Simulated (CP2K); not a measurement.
# BLYP-D3(BJ)/DZVP-MOLOPT-SR-GTH (core potential) run of GaH2ClO (SMILES [OH][GaH][Cl])

Aim: the vertical ionisation energy of GaH2ClO at BLYP-D3(BJ)/DZVP-MOLOPT-SR-GTH (core potential), from 2 runs. 

The calculation is run with CP2K 2026.2.

1 further run of the same task is left out (set aside as unsound or not needed).

### Step 1. The molecule

GaH2ClO has 5 atoms, charge 0, and is taken as a singlet. SMILES: `[OH][GaH][Cl]`. Geometry: relaxed at PBE0-D4/def2-TZVP. This is one conformer, not always the lowest.

Bond lengths: O1–Ga2 1.772 Å, Ga2–Cl3 2.145 Å, O1–H4 0.960 Å, Ga2–H5 1.541 Å. Angles: O1–Ga2–Cl3 115.0°, O1–Ga2–H5 122.5°, Cl3–Ga2–H5 122.5°, Ga2–O1–H4 113.5°.

### Step 2. A single-point energy at BLYP-D3(BJ)/DZVP-MOLOPT-SR-GTH (core potential)

Input file mol.inp:

```
&GLOBAL
  PROJECT mol
  RUN_TYPE ENERGY
  PRINT_LEVEL MEDIUM
&END GLOBAL
&FORCE_EVAL
  METHOD QS
  &DFT
    BASIS_SET_FILE_NAME BASIS_MOLOPT
    POTENTIAL_FILE_NAME GTH_POTENTIALS
    &QS
      METHOD GPW
      EPS_DEFAULT 1.0E-10
    &END QS
    &MGRID
      CUTOFF 400
      REL_CUTOFF 50
      NGRIDS 4
    &END MGRID
    &POISSON
      PERIODIC NONE
      POISSON_SOLVER MULTIPOLE
    &END POISSON
    &SCF
      SCF_GUESS ATOMIC
      EPS_SCF 1.0E-06
      MAX_SCF 50
      &OT
        MINIMIZER DIIS
        PRECONDITIONER FULL_ALL
      &END OT
      &OUTER_SCF
        EPS_SCF 1.0E-06
        MAX_SCF 10
      &END OUTER_SCF
    &END SCF
    &XC
      &XC_FUNCTIONAL BLYP
      &END XC_FUNCTIONAL
      &VDW_POTENTIAL
        POTENTIAL_TYPE PAIR_POTENTIAL
        &PAIR_POTENTIAL
          TYPE DFTD3(BJ)
          PARAMETER_FILE_NAME dftd3.dat
          REFERENCE_FUNCTIONAL BLYP
          R_CUTOFF 15
        &END PAIR_POTENTIAL
      &END VDW_POTENTIAL
    &END XC
    &PRINT
      &MOMENTS
        PERIODIC F
        REFERENCE COM
        MAX_MOMENT 1
      &END MOMENTS
      &MO_CUBES
        NLUMO 3
        NHOMO -1
        WRITE_CUBE F
      &END MO_CUBES
      &HIRSHFELD OFF
      &END HIRSHFELD
    &END PRINT
  &END DFT
  &SUBSYS
    &CELL
      ABC 10.1 10.2 8.1
      PERIODIC NONE
    &END CELL
    &COORD
      O      3.995150     5.874000     3.611950
      Ga     5.617550     5.566100     4.255050
      Cl     6.075050     3.501400     4.613450
      H      3.475250     5.076200     3.486550
      H      6.624750     6.698600     4.535750
    &END COORD
    &KIND O
      BASIS_SET DZVP-MOLOPT-SR-GTH-q6
      POTENTIAL GTH-BLYP-q6
    &END KIND
    &KIND Ga
      BASIS_SET DZVP-MOLOPT-SR-GTH-q13
      POTENTIAL GTH-BLYP-q13
    &END KIND
    &KIND Cl
      BASIS_SET DZVP-MOLOPT-SR-GTH-q7
      POTENTIAL GTH-BLYP-q7
    &END KIND
    &KIND H
      BASIS_SET DZVP-MOLOPT-SR-GTH-q1
      POTENTIAL GTH-BLYP-q1
    &END KIND
  &END SUBSYS
&END FORCE_EVAL
```

On the command line:

```
$ OMP_NUM_THREADS=1 cp2k.psmp -i mol.inp > mol.out 2>&1
```

Log:

```text
CP2K| version string:                                       CP2K version 2026.2
[...]
 GLOBAL| Method name                                                        CP2K
[...]
 GLOBAL| Run type                                                         ENERGY
[...]
 DFT| Spin restricted Kohn-Sham (RKS) calculation                            RKS
 DFT| Multiplicity                                                             1
[...]
 DFT| Charge                                                                   0
[...]
 FUNCTIONAL| BECKE88:
 FUNCTIONAL| LYP:
[...]
 QS| Method:                                                                 GPW
[...]
 QS| Density cutoff [a.u.]:                                                200.0
[...]
 QS| Relative density cutoff [a.u.]:                                        25.0
[...]
                             - Atoms:                                          5
[...]
                             - Spherical basis functions:                     61
[...]
 Number of electrons:                                                         28
[...]
     1 OT DIIS     0.15E+00    0.6     0.28098334      -104.2829129277 -1.04E+02
[...]
    16 OT DIIS     0.15E+00    0.7     0.00000051      -106.5995215773 -1.01E-10
  *** SCF run converged in    16 steps ***
[...]
  Overlap energy of the core charge distribution:               0.00000022038858
  Self energy of the core charge distribution:               -175.54830199080720
  Core Hamiltonian energy:                                     50.06908503814852
  Hartree energy:                                              36.15177917192629
  Exchange-correlation energy:                                -17.26571306593415
  Dispersion energy:                                           -0.00637095102360
  Total energy:                                              -106.59952157730156
[...]
                     Mulliken Population Analysis
 #  Atom  Element  Kind  Atomic population                           Net charge
       1     O        1          6.352002                             -0.352002
       2     Ga       2         12.671804                              0.328196
       3     Cl       3          7.198672                             -0.198672
       4     H        4          0.870390                              0.129610
       5     H        4          0.907131                              0.092869
 # Total charge                             28.000000                  0.000000
[...]
  Dipole moment [Debye]
    X=  0.9665641E-01 Y=  0.4656396E+00 Z= -0.2358659E-02  Total=      0.4755715
[...]
 HOMO - LUMO gap [eV] :    5.434160
 ENERGY| Total FORCE_EVAL ( QS ) energy [hartree]           -106.599521577301559
[...]
```

Run time: 44 s. Hardware: 1 thread of Arm Neoverse V2, shared host; peak memory 0.69 GiB.

### Step 3. The doublet cation, same level

Input file molecule.xyz:

```xyz
5

O     -1.152400     0.516000    -0.496900
Ga     0.470000     0.208100     0.146200
Cl     0.927500    -1.856600     0.504600
H     -1.672300    -0.281800    -0.622300
H      1.477200     1.340600     0.426900
```

Input file gas.inp:

```
&GLOBAL
  PROJECT_NAME gas
  RUN_TYPE ENERGY
  PRINT_LEVEL MEDIUM
&END

&FORCE_EVAL
  METHOD QUICKSTEP
  &DFT
    BASIS_SET_FILE_NAME BASIS_MOLOPT
    POTENTIAL_FILE_NAME GTH_POTENTIALS
    CHARGE 1
    MULTIPLICITY 2
    UNRESTRICTED_KOHN_SHAM T
    &QS
      METHOD GPW
      EPS_DEFAULT 1.0E-10
    &END
    &MGRID
      CUTOFF 400
      REL_CUTOFF 50
      NGRIDS 4
    &END
    &POISSON
      PERIODIC NONE
      POISSON_SOLVER MULTIPOLE
    &END
    &SCF
      SCF_GUESS ATOMIC
      EPS_SCF 1.0E-05
      MAX_SCF 40
      &OT
        MINIMIZER DIIS
        PRECONDITIONER FULL_ALL
      &END
      &OUTER_SCF
        EPS_SCF 1.0E-05
        MAX_SCF 2
      &END
    &END
    &XC
      &XC_FUNCTIONAL BLYP
      &END
      &VDW_POTENTIAL
        POTENTIAL_TYPE PAIR_POTENTIAL
        &PAIR_POTENTIAL
          TYPE DFTD3(BJ)
          PARAMETER_FILE_NAME dftd3.dat
          REFERENCE_FUNCTIONAL BLYP
          R_CUTOFF 15
        &END
      &END
    &END
    &PRINT
      &MOMENTS
        PERIODIC F
        REFERENCE COM
        MAX_MOMENT 1
      &END
      &MO_CUBES
        NLUMO 2
        NHOMO -1
        WRITE_CUBE F
      &END
      &HIRSHFELD OFF
      &END
    &END
  &END
  &SUBSYS
    &CELL
      ABC 10.1 10.2 8.1
      PERIODIC NONE
    &END
    &TOPOLOGY
      COORD_FILE_NAME molecule.xyz
      COORD_FILE_FORMAT XYZ
      &CENTER_COORDINATES
      &END
    &END
    &KIND O
      BASIS_SET DZVP-MOLOPT-SR-GTH-q6
      POTENTIAL GTH-BLYP-q6
    &END
    &KIND Ga
      BASIS_SET DZVP-MOLOPT-SR-GTH-q13
      POTENTIAL GTH-BLYP-q13
    &END
    &KIND Cl
      BASIS_SET DZVP-MOLOPT-SR-GTH-q7
      POTENTIAL GTH-BLYP-q7
    &END
    &KIND H
      BASIS_SET DZVP-MOLOPT-SR-GTH-q1
      POTENTIAL GTH-BLYP-q1
    &END
  &END
&END
```

On the command line:

```
$ OMP_NUM_THREADS=1 cp2k.psmp -i gas.inp > gas.out 2>&1
```

Log:

```text
CP2K| version string:                                       CP2K version 2026.2
[...]
 GLOBAL| Method name                                                        CP2K
[...]
 GLOBAL| Run type                                                         ENERGY
[...]
 DFT| Spin unrestricted (spin-polarized) Kohn-Sham calculation               UKS
 DFT| Multiplicity                                                             2
[...]
 DFT| Charge                                                                   1
[...]
 FUNCTIONAL| BECKE88:
 FUNCTIONAL| LYP:
[...]
 QS| Method:                                                                 GPW
[...]
 QS| Density cutoff [a.u.]:                                                200.0
[...]
 QS| Relative density cutoff [a.u.]:                                        25.0
[...]
                             - Atoms:                                          5
[...]
                             - Spherical basis functions:                     61
[...]
 Number of electrons:                                                         14
[...]
     1 OT DIIS     0.15E+00    1.2     0.16352494      -103.4655298644 -1.03E+02
[...]
     8 OT DIIS     0.15E+00    1.3     0.00000426      -106.2084607990 -4.35E-07
  *** SCF run converged in     8 steps ***
[...]
  Overlap energy of the core charge distribution:               0.00000022038858
  Self energy of the core charge distribution:               -175.54830199080720
  Core Hamiltonian energy:                                     49.75166246746755
  Hartree energy:                                              36.52971421903883
  Exchange-correlation energy:                                -16.93516476409209
  Dispersion energy:                                           -0.00637095102360
  Total energy:                                              -106.20846079902793
[...]
                     Mulliken Population Analysis
 #  Atom  Element  Kind  Atomic population (alpha,beta) Net charge  Spin moment
       1     O        1         3.273420     2.868220    -0.141640     0.405200
       2     Ga       2         6.190710     6.199585     0.609705    -0.008875
       3     Cl       3         3.665377     3.127191     0.207432     0.538186
       4     H        4         0.403115     0.413187     0.183697    -0.010072
       5     H        4         0.467378     0.391817     0.140806     0.075561
 # Total charge and spin       14.000000    13.000000     1.000000     1.000000
[...]
  Dipole moment [Debye]
    X= -0.3471940E+00 Y= -0.3755213E+00 Z=  0.2302767E-01  Total=      0.5119475
[...]
 HOMO - LUMO gap [eV] :    0.184023
 ENERGY| Total FORCE_EVAL ( QS ) energy [hartree]           -106.208460799027932
[...]
```

It took 65 s on 1 thread of Arm Neoverse V2, shared host; peak memory 0.88 GiB.

### Step 4. Results

Level: BLYP-D3(BJ)/DZVP-MOLOPT-SR-GTH (core potential).

```
                                          quantity          value
                     singlet GaH2ClO: total energy  -106.59952 Eh
                    singlet GaH2ClO: dipole moment         0.48 D
                      singlet GaH2ClO: HOMO energy       -7.23 eV
                      singlet GaH2ClO: LUMO energy       -1.79 eV
                    singlet GaH2ClO: HOMO–LUMO gap        5.43 eV
                singlet GaH2ClO: dispersion energy  -16.73 kJ/mol
                      doublet cation: total energy  -106.20846 Eh
doublet cation: HOMO energy (highest over α and β)      -14.15 eV
 doublet cation: LUMO energy (lowest over α and β)      -13.97 eV
                 doublet cation: dispersion energy  -16.73 kJ/mol
                              doublet cation: ⟨S²⟩          0.755
vertical ionisation energy (to the doublet cation)      10.641 eV
```

The vertical ionisation energy comes to 10.64 eV (245 kcal/mol). −ε(HOMO) before ionisation, 7.23 eV, is 3.42 eV below this ionisation energy.
